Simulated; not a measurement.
# TeMoO (1T monolayer (Janus) type, one sheet): Wannier inputs, tried as typed

Which of these Wannier inputs for TeMoO (1T monolayer (Janus) type, one sheet) end well? Each is run as it stands.

Method: plane waves, PAW; the settings change from run to run, as each input shows.

2 further runs of the same task are left out: 2 that didn't finish.

## Step 1: Starting point

The structure is trigonal, space group P3m1 (No. 156). The conventional cell has a = 3.229 Å, b = 3.229 Å, c = 29.973 Å, α = 90.00°, β = 90.00°, γ = 120.00°. Around Mo (site symmetry 3m) lie 3 O at 2.07 Å and 3 Te at 2.74 Å. O (site symmetry 3m) has 3 Mo at 2.07 Å as nearest neighbours. Around Te (site symmetry 3m) lie 3 Mo at 2.74 Å.

Coordinates:

```cif
data_structure
_symmetry_space_group_name_H-M 'P3m1'
_symmetry_Int_Tables_number 156
_cell_length_a 3.2288
_cell_length_b 3.2288
_cell_length_c 29.9732
_cell_angle_alpha 90.000
_cell_angle_beta 90.000
_cell_angle_gamma 120.000
_cell_volume 270.61
loop_
_atom_site_label
_atom_site_type_symbol
_atom_site_symmetry_multiplicity
_atom_site_Wyckoff_symbol
_atom_site_fract_x
_atom_site_fract_y
_atom_site_fract_z
_atom_site_occupancy
Mo1 Mo 1 a 0.00000 0.00000 0.31253 1
O1 O 1 b 0.33333 0.66667 0.34267 1
Te1 Te 1 c 0.66667 0.33333 0.24561 1
```

The cell was relaxed beforehand with r2SCAN; those runs aren't shown. No spin polarisation is used; should the compound be magnetic, its bands and low-energy spectrum would differ. The cell holds one sheet and vacuum, and is periodic in the plane alone; ε, where given, is a mean over the whole height of the cell, so ε₂ and ε₁ − 1 scale inversely with that height and aren't the sheet's own values. No run includes spin-orbit coupling, which matters for Te.

## Step 2: Run 1

File input.yaml:

```yaml
crystal:
  lattice:
    - [3.2287858343, 0.0, 0.0]
    - [-1.6143929171, 2.7962105559, 0.0]
    - [0.0, 0.0, 29.9731591336]
  atoms:
    - { symbol: Mo, position: [0.0, 0.0, 0.31253167] }
    - { symbol: O, position: [0.3333333333, 0.6666666667, 0.3426672361] }
    - { symbol: Te, position: [0.6666666667, 0.3333333333, 0.245607041] }
  periodic: [true, true, false]
kpoints:
  mp_grid: { grid: [9, 9, 1] }
  band_path:
    path:
      - [0, 0, 0]
      - [0.5, 0, 0]
      - [0.3333333333333, 0.3333333333333, 0]
      - [0, 0, 0]
    npoints: 10
hamiltonian:
  xc: pbe
scf:
  occupations: { method: fermi_dirac, width: 0.02 }
  n_extra_bands: 6
output:
  forces: false
  stress: false
  eigenvalues: true
  wannier:
    kmesh: [6, 6, 1]
    projections: [{ species: O, l: s, shell: 2 }, { species: O, l: p, shell: 2 }]
    minimise: true
    write_hr: true
    conv_tol: 1.0e-08
    max_iter: 3000
```

The program printed, shortened:

```text
scf.n_extra_bands = 6 over 18 filled bands (N_el = 36.0): the run solves 24 bands
[...]
Pseudopotentials: kind: paw
Pseudopotential: Mo, paw, valence charge 14, recommended cutoff 420 eV (normal), Mo.paw
Pseudopotential: O, paw, valence charge 6, recommended cutoff 420 eV (normal), O.paw
Pseudopotential: Te, paw, valence charge 16, recommended cutoff 420 eV (normal), Te.paw
Functional definition: PBE
[...]
Crystal: 3 atoms, lattice volume = 270.609 Å³
Basis set: ecut = 420 eV, 5381 PW (Γ)
Bands: 24, of which v1, the nominal top of the filled ones, is band 18 counted from 1 (17 counted from 0)
Symmetry: 6 space group operations
Space group: P3m1 (ITA 156), of the structure as read, at distance tolerance 6.5e-5 Å
k-points: 12 of 81 (time reversal used)
[...]
SCF iter   1: F=—  HF=-12502.871959 eV  |F-HF|=—  |Δ(HF+E_count)|=         —  Δρ=4.02e-3  dr2=2.89e-2  ethr=1.77e-3  ⟨swp⟩=17.0  Hψ=2553  notcnv=0
[...]
SCF iter   8: F=-12502.871213 eV  HF=-12502.871213 eV  |F-HF|=8.09e-9  |Δ(HF+E_count)|=   5.49e-8  Δρ=1.13e-6  dr2=2.92e-9  ethr=2.78e-10  ⟨swp⟩=4.5  Hψ=749  notcnv=0
[...]
NSCF: frozen V_eff on 31 k-points, pencils in batches of 32, up to order 108
NSCF: frozen V_eff on 10 k-points, pencils in batches of 32, up to order 96
WARN: eigensolver did not converge (k=0): 4 band(s) unlocked after 20 sweeps at ethr=1.06e-12 eV (storage-precision floor; scheduled 1.00e-12 eV) (lowest unlocked band 20, counted from 0; max residual 1.29e-1 eV among the unlocked bands, 1.29e-1 eV over every band; other slots of this [...]
WARN: eigensolver did not converge in 10 slots of this pass, the one above among them; of largest residual over every band (k=5): 4 band(s) unlocked (lowest unlocked band 20, counted from 0; max residual 2.38e-1 eV among the unlocked bands, 2.38e-1 eV over every band); of lowest unlocked [...]
the Wannier pass solved 10 of the 36 points of its mesh, and has the states at the others by symmetry: states obtained by the crystal's operations at points that were solved too leave a residual of 9.84e-14 eV (read by the count's bands and the next), within 8.33e-6 eV
SCF converged after 8 iterations
Free energy (F): -12502.871213 eV
[...]
E sigma→0 (E₀):  -12502.870813 eV
Entropy (-TS):   -0.000801 eV (-0.267 meV/atom)
Fermi energy:    -4.414575 eV
[...]
--- Band table (eV; the first three rows and the last of 12) ---
  k-point 0: bands = ["-66.3038", "-42.1170", "-42.1170", "-42.0103", "-42.0103", "-42.0066", "-40.4035", "-40.2588", "-40.2588", "-23.8333", "-18.6326", "-10.8401", "-10.4865", "-10.4865", "-8.8328", "-5.0673", "-5.0673", "-4.2038", "-3.3986", "-3.3986", "-1.7524 (-1.7525°)", "-0.6521", [...]
  ° read free of the cell's end (the report's vacuum.weakly_bound_levels)
Wannier search: line search 1 of at most 3000: gauge-dependent spread (as the search counts it) 0.9667016 Å², largest recent change 1.6e-1 Å² and fall left 8.2e-3 Å² against conv_tol 1.0e-8 Å², 0 stops escaped
```

Run time: 3.3 s. Hardware: 1 × NVIDIA H100 80GB HBM3 with 2 threads of AMD EPYC 7R13 (Zen 3), shared host; peak host memory 1.3 GiB.

The run ended, but the log doubts its result. The cause: the eigensolver left some bands unconverged. The analysis is set aside.

## Step 3: Run 2

Changes to input.yaml since step 2:

```diff
@@ -29,3 +29,3 @@
   wannier:
-    kmesh: [6, 6, 1]
+    kmesh: [12, 12, 1]
     projections: [{ species: O, l: s, shell: 2 }, { species: O, l: p, shell: 2 }]
@@ -35 +35,5 @@
     max_iter: 3000
+  write_density: true
+  write_potential: true
+  elf: true
+  volumetric_format: npy
```

The program printed, shortened:

```text
scf.n_extra_bands = 6 over 18 filled bands (N_el = 36.0): the run solves 24 bands
[...]
Pseudopotentials: kind: paw
Pseudopotential: Mo, paw, valence charge 14, recommended cutoff 420 eV (normal), Mo.paw
Pseudopotential: O, paw, valence charge 6, recommended cutoff 420 eV (normal), O.paw
Pseudopotential: Te, paw, valence charge 16, recommended cutoff 420 eV (normal), Te.paw
Functional definition: PBE
[...]
Crystal: 3 atoms, lattice volume = 270.609 Å³
Basis set: ecut = 420 eV, 5381 PW (Γ)
Bands: 24, of which v1, the nominal top of the filled ones, is band 18 counted from 1 (17 counted from 0)
Symmetry: 6 space group operations
Space group: P3m1 (ITA 156), of the structure as read, at distance tolerance 6.5e-5 Å
k-points: 12 of 81 (time reversal used)
[...]
SCF iter   1: F=—  HF=-12502.871959 eV  |F-HF|=—  |Δ(HF+E_count)|=         —  Δρ=4.02e-3  dr2=2.89e-2  ethr=1.77e-3  ⟨swp⟩=17.0  Hψ=2553  notcnv=0
[...]
SCF iter   8: F=-12502.871213 eV  HF=-12502.871213 eV  |F-HF|=8.09e-9  |Δ(HF+E_count)|=   5.49e-8  Δρ=1.13e-6  dr2=2.92e-9  ethr=2.78e-10  ⟨swp⟩=4.5  Hψ=749  notcnv=0
[...]
NSCF: frozen V_eff on 31 k-points, pencils in batches of 32, up to order 108
NSCF: frozen V_eff on 21 k-points, pencils in batches of 32, up to order 96
[...]
WARN: eigensolver did not converge (k=0): 4 band(s) unlocked after 20 sweeps at ethr=1.06e-12 eV (storage-precision floor; scheduled 1.00e-12 eV) (lowest unlocked band 20, counted from 0; max residual 1.29e-1 eV among the unlocked bands, 1.29e-1 eV over every band; other slots of this [...]
WARN: eigensolver did not converge in 21 slots of this pass, the one above among them; of largest residual over every band (k=16): 3 band(s) unlocked (lowest unlocked band 21, counted from 0; max residual 2.71e-1 eV among the unlocked bands, 2.71e-1 eV over every band); of lowest unlocked [...]
the Wannier pass solved 21 of the 144 points of its mesh, and has the states at the others by symmetry: states obtained by the crystal's operations at points that were solved too leave a residual of 1.04e-13 eV (read by the count's bands and the next), within 5.56e-6 eV
WARN: The output density's exchange-correlation potential varies sharply where the density is thin. Do not read a vacuum level from v_tot or v_xc, or from such a field of the output density. On a cell that repeats whose density bears no net charge and no dipole along the vacuum's axis use [...]
SCF converged after 8 iterations
Free energy (F): -12502.871213 eV
[...]
E sigma→0 (E₀):  -12502.870813 eV
Entropy (-TS):   -0.000801 eV (-0.267 meV/atom)
Fermi energy:    -4.414575 eV
[...]
--- Band table (eV; the first three rows and the last of 12) ---
[... band rows left out ...]
[...]
  ° read free of the cell's end (the report's vacuum.weakly_bound_levels)
Wannier search: line search 1 of at most 3000: gauge-dependent spread (as the search counts it) 1.1451440 Å², largest recent change 1.9e-1 Å² and fall left 1.6e-2 Å² against conv_tol 1.0e-8 Å², 0 stops escaped
```

It took 6 s on 1 × NVIDIA H100 80GB HBM3 with 2 threads of AMD EPYC 7R13 (Zen 3), shared host; peak host memory 1.3 GiB.

The run ended, but the log doubts its result. The cause: the eigensolver left some bands unconverged. The analysis is set aside.

## Step 4: Run 3

Changes to input.yaml since step 3:

```diff
@@ -29,4 +29,4 @@
   wannier:
-    kmesh: [12, 12, 1]
-    projections: [{ species: O, l: s, shell: 2 }, { species: O, l: p, shell: 2 }]
+    kmesh: [6, 6, 1]
+    projections: [{ species: O, l: p, shell: 2 }]
     minimise: true
@@ -35,5 +35 @@
     max_iter: 3000
-  write_density: true
-  write_potential: true
-  elf: true
-  volumetric_format: npy
```

The program printed, shortened:

```text
scf.n_extra_bands = 6 over 18 filled bands (N_el = 36.0): the run solves 24 bands
[...]
Pseudopotentials: kind: paw
Pseudopotential: Mo, paw, valence charge 14, recommended cutoff 420 eV (normal), Mo.paw
Pseudopotential: O, paw, valence charge 6, recommended cutoff 420 eV (normal), O.paw
Pseudopotential: Te, paw, valence charge 16, recommended cutoff 420 eV (normal), Te.paw
Functional definition: PBE
[...]
Crystal: 3 atoms, lattice volume = 270.609 Å³
Basis set: ecut = 420 eV, 5381 PW (Γ)
Bands: 24, of which v1, the nominal top of the filled ones, is band 18 counted from 1 (17 counted from 0)
Symmetry: 6 space group operations
Space group: P3m1 (ITA 156), of the structure as read, at distance tolerance 6.5e-5 Å
k-points: 12 of 81 (time reversal used)
[...]
SCF iter   1: F=—  HF=-12502.871959 eV  |F-HF|=—  |Δ(HF+E_count)|=         —  Δρ=4.02e-3  dr2=2.89e-2  ethr=1.77e-3  ⟨swp⟩=17.0  Hψ=2553  notcnv=0
[...]
SCF iter   8: F=-12502.871213 eV  HF=-12502.871213 eV  |F-HF|=8.09e-9  |Δ(HF+E_count)|=   5.49e-8  Δρ=1.13e-6  dr2=2.92e-9  ethr=2.78e-10  ⟨swp⟩=4.5  Hψ=749  notcnv=0
[...]
WARN: eigensolver did not converge (k=0): 4 band(s) unlocked after 20 sweeps at ethr=1.06e-12 eV (storage-precision floor; scheduled 1.00e-12 eV) (lowest unlocked band 20, counted from 0; max residual 1.29e-1 eV among the unlocked bands, 1.29e-1 eV over every band; other slots of this [...]
WARN: eigensolver did not converge in 10 slots of this pass, the one above among them; of largest residual over every band (k=5): 4 band(s) unlocked (lowest unlocked band 20, counted from 0; max residual 2.38e-1 eV among the unlocked bands, 2.38e-1 eV over every band); of lowest unlocked [...]
the Wannier pass solved 10 of the 36 points of its mesh, and has the states at the others by symmetry: states obtained by the crystal's operations at points that were solved too leave a residual of 9.84e-14 eV (read by the count's bands and the next), within 8.33e-6 eV
SCF converged after 8 iterations
Free energy (F): -12502.871213 eV
[...]
E sigma→0 (E₀):  -12502.870813 eV
Entropy (-TS):   -0.000801 eV (-0.267 meV/atom)
Fermi energy:    -4.414575 eV
[...]
--- Band table (eV; the first three rows and the last of 12) ---
[... band rows left out ...]
[...]
  ° read free of the cell's end (the report's vacuum.weakly_bound_levels)
Wannier search: line search 1 of at most 3000: gauge-dependent spread (as the search counts it) 0.3023723 Å², largest recent change 2.2e-2 Å² and fall left 2.3e-5 Å² against conv_tol 1.0e-8 Å², 0 stops escaped
```

It took 3.4 s on 1 × NVIDIA H100 80GB HBM3 with 2 threads of AMD EPYC 7R13 (Zen 3), shared host; peak host memory 1.3 GiB.

The run ended, but the log doubts its result. The cause: the eigensolver left some bands unconverged. The analysis is set aside.

## Step 5: Run 4

Changes to input.yaml since step 4:

```diff
@@ -30,3 +30,3 @@
     kmesh: [6, 6, 1]
-    projections: [{ species: O, l: p, shell: 2 }]
+    projections: [{ species: Mo, l: d, shell: 4 }, { species: O, l: p, shell: 2 }]
     minimise: true
@@ -35 +35,5 @@
     max_iter: 3000
+  write_density: true
+  write_potential: true
+  elf: true
+  volumetric_format: npy
```

The program printed, shortened:

```text
scf.n_extra_bands = 6 over 18 filled bands (N_el = 36.0): the run solves 24 bands
[...]
Pseudopotentials: kind: paw
Pseudopotential: Mo, paw, valence charge 14, recommended cutoff 420 eV (normal), Mo.paw
Pseudopotential: O, paw, valence charge 6, recommended cutoff 420 eV (normal), O.paw
Pseudopotential: Te, paw, valence charge 16, recommended cutoff 420 eV (normal), Te.paw
Functional definition: PBE
[...]
Crystal: 3 atoms, lattice volume = 270.609 Å³
Basis set: ecut = 420 eV, 5381 PW (Γ)
Bands: 24, of which v1, the nominal top of the filled ones, is band 18 counted from 1 (17 counted from 0)
Symmetry: 6 space group operations
Space group: P3m1 (ITA 156), of the structure as read, at distance tolerance 6.5e-5 Å
k-points: 12 of 81 (time reversal used)
[...]
SCF iter   1: F=—  HF=-12502.871959 eV  |F-HF|=—  |Δ(HF+E_count)|=         —  Δρ=4.02e-3  dr2=2.89e-2  ethr=1.77e-3  ⟨swp⟩=17.0  Hψ=2553  notcnv=0
[...]
SCF iter   8: F=-12502.871213 eV  HF=-12502.871213 eV  |F-HF|=8.09e-9  |Δ(HF+E_count)|=   5.49e-8  Δρ=1.13e-6  dr2=2.92e-9  ethr=2.78e-10  ⟨swp⟩=4.5  Hψ=749  notcnv=0
[...]
NSCF: frozen V_eff on 31 k-points, pencils in batches of 32, up to order 108
NSCF: frozen V_eff on 10 k-points, pencils in batches of 32, up to order 96
[...]
WARN: eigensolver did not converge (k=0): 4 band(s) unlocked after 20 sweeps at ethr=1.06e-12 eV (storage-precision floor; scheduled 1.00e-12 eV) (lowest unlocked band 20, counted from 0; max residual 1.29e-1 eV among the unlocked bands, 1.29e-1 eV over every band; other slots of this [...]
WARN: eigensolver did not converge in 10 slots of this pass, the one above among them; of largest residual over every band (k=5): 4 band(s) unlocked (lowest unlocked band 20, counted from 0; max residual 2.38e-1 eV among the unlocked bands, 2.38e-1 eV over every band); of lowest unlocked [...]
NSCF: frozen V_eff on 10 k-points, pencils in batches of 32, up to order 120
the Wannier pass solved 10 of the 36 points of its mesh, and has the states at the others by symmetry: states obtained by the crystal's operations at points that were solved too leave a residual of 2.58e-13 eV (read by the count's bands and the next), within 8.33e-6 eV
WARN: The output density's exchange-correlation potential varies sharply where the density is thin. Do not read a vacuum level from v_tot or v_xc, or from such a field of the output density. On a cell that repeats whose density bears no net charge and no dipole along the vacuum's axis use [...]
SCF converged after 8 iterations
Free energy (F): -12502.871213 eV
[...]
E sigma→0 (E₀):  -12502.870813 eV
Entropy (-TS):   -0.000801 eV (-0.267 meV/atom)
Fermi energy:    -4.414575 eV
[...]
--- Band table (eV; the first three rows and the last of 12) ---
[... band rows left out ...]
[...]
  ° read free of the cell's end (the report's vacuum.weakly_bound_levels)
Wannier search: line search 1 of at most 3000: gauge-dependent spread (as the search counts it) 1.0260182 Å², largest recent change 3.7e-1 Å² and fall left 6.2e-4 Å² against conv_tol 1.0e-8 Å², 0 stops escaped
WARN: <dir> 14 periodic images of 14 elements of H(R) lie 4.88e-4 to 1.95e-3 Å beyond their element's nearest image, near the 9.77e-4 Å window within which an element is shared among its images; whether they share it moves the interpolated H(k) by 2.9e-2 eV (Frobenius norm, root mean [...]
```

Run time: 4.2 s. Hardware: 1 × NVIDIA H100 80GB HBM3 with 2 threads of AMD EPYC 7R13 (Zen 3), shared host; peak host memory 1.3 GiB.

The run ended, but the log doubts its result. The cause: the eigensolver left some bands unconverged. The analysis is set aside.

## Step 6: Run 5

Changes to input.yaml since step 5:

```diff
@@ -30,3 +30,3 @@
     kmesh: [6, 6, 1]
-    projections: [{ species: Mo, l: d, shell: 4 }, { species: O, l: p, shell: 2 }]
+    projections: [{ species: Mo, l: d, shell: 4 }]
     minimise: true
@@ -35,5 +35 @@
     max_iter: 3000
-  write_density: true
-  write_potential: true
-  elf: true
-  volumetric_format: npy
```

The program printed, shortened:

```text
scf.n_extra_bands = 6 over 18 filled bands (N_el = 36.0): the run solves 24 bands
[...]
Pseudopotentials: kind: paw
Pseudopotential: Mo, paw, valence charge 14, recommended cutoff 420 eV (normal), Mo.paw
Pseudopotential: O, paw, valence charge 6, recommended cutoff 420 eV (normal), O.paw
Pseudopotential: Te, paw, valence charge 16, recommended cutoff 420 eV (normal), Te.paw
Functional definition: PBE
[...]
Crystal: 3 atoms, lattice volume = 270.609 Å³
Basis set: ecut = 420 eV, 5381 PW (Γ)
Bands: 24, of which v1, the nominal top of the filled ones, is band 18 counted from 1 (17 counted from 0)
Symmetry: 6 space group operations
Space group: P3m1 (ITA 156), of the structure as read, at distance tolerance 6.5e-5 Å
k-points: 12 of 81 (time reversal used)
[...]
SCF iter   1: F=—  HF=-12502.871959 eV  |F-HF|=—  |Δ(HF+E_count)|=         —  Δρ=4.02e-3  dr2=2.89e-2  ethr=1.77e-3  ⟨swp⟩=17.0  Hψ=2553  notcnv=0
[...]
SCF iter   8: F=-12502.871213 eV  HF=-12502.871213 eV  |F-HF|=8.09e-9  |Δ(HF+E_count)|=   5.49e-8  Δρ=1.13e-6  dr2=2.92e-9  ethr=2.78e-10  ⟨swp⟩=4.5  Hψ=749  notcnv=0
[...]
WARN: eigensolver did not converge (k=0): 4 band(s) unlocked after 20 sweeps at ethr=1.06e-12 eV (storage-precision floor; scheduled 1.00e-12 eV) (lowest unlocked band 20, counted from 0; max residual 1.29e-1 eV among the unlocked bands, 1.29e-1 eV over every band; other slots of this [...]
WARN: eigensolver did not converge in 10 slots of this pass, the one above among them; of largest residual over every band (k=5): 4 band(s) unlocked (lowest unlocked band 20, counted from 0; max residual 2.38e-1 eV among the unlocked bands, 2.38e-1 eV over every band); of lowest unlocked [...]
the Wannier pass solved 10 of the 36 points of its mesh, and has the states at the others by symmetry: states obtained by the crystal's operations at points that were solved too leave a residual of 9.84e-14 eV (read by the count's bands and the next), within 8.33e-6 eV
NSCF: frozen V_eff on 10 k-points, pencils in batches of 32, up to order 108
the Wannier pass solved 10 of the 36 points of its mesh, and has the states at the others by symmetry: states obtained by the crystal's operations at points that were solved too leave a residual of 2.03e-13 eV (read by the count's bands and the next), within 8.33e-6 eV
SCF converged after 8 iterations
Free energy (F): -12502.871213 eV
[...]
E sigma→0 (E₀):  -12502.870813 eV
Entropy (-TS):   -0.000801 eV (-0.267 meV/atom)
Fermi energy:    -4.414575 eV
[...]
--- Band table (eV; the first three rows and the last of 12) ---
[... band rows left out ...]
[...]
  ° read free of the cell's end (the report's vacuum.weakly_bound_levels)
Wannier search: line search 1 of at most 3000: gauge-dependent spread (as the search counts it) 0.3696771 Å², largest recent change 5.2e-2 Å² and fall left 5.4e-5 Å² against conv_tol 1.0e-8 Å², 0 stops escaped
```

Run time: 4.2 s. Hardware: 1 × NVIDIA H100 80GB HBM3 with 2 threads of AMD EPYC 7R13 (Zen 3), shared host; peak host memory 1.3 GiB.

The run ended, but the log doubts its result. The cause: the eigensolver left some bands unconverged. The analysis is set aside.

## Step 7: Summary

```tsv
run	settings	ended	fault	time
1	PBE, 4 functions, 6×6×1	ended with warnings	the eigensolver left some bands unconverged	3.3 s
2	PBE, 4 functions, 12×12×1	ended with warnings	the eigensolver left some bands unconverged	6 s
3	PBE, 3 functions, 6×6×1	ended with warnings	the eigensolver left some bands unconverged	3.4 s
4	PBE, 8 functions, 6×6×1	ended with warnings	the eigensolver left some bands unconverged	4.2 s
5	PBE, 5 functions, 6×6×1	ended with warnings	the eigensolver left some bands unconverged	4.2 s
```

5 ended with warnings. No run passed without a fault or warning, so no result is quoted.
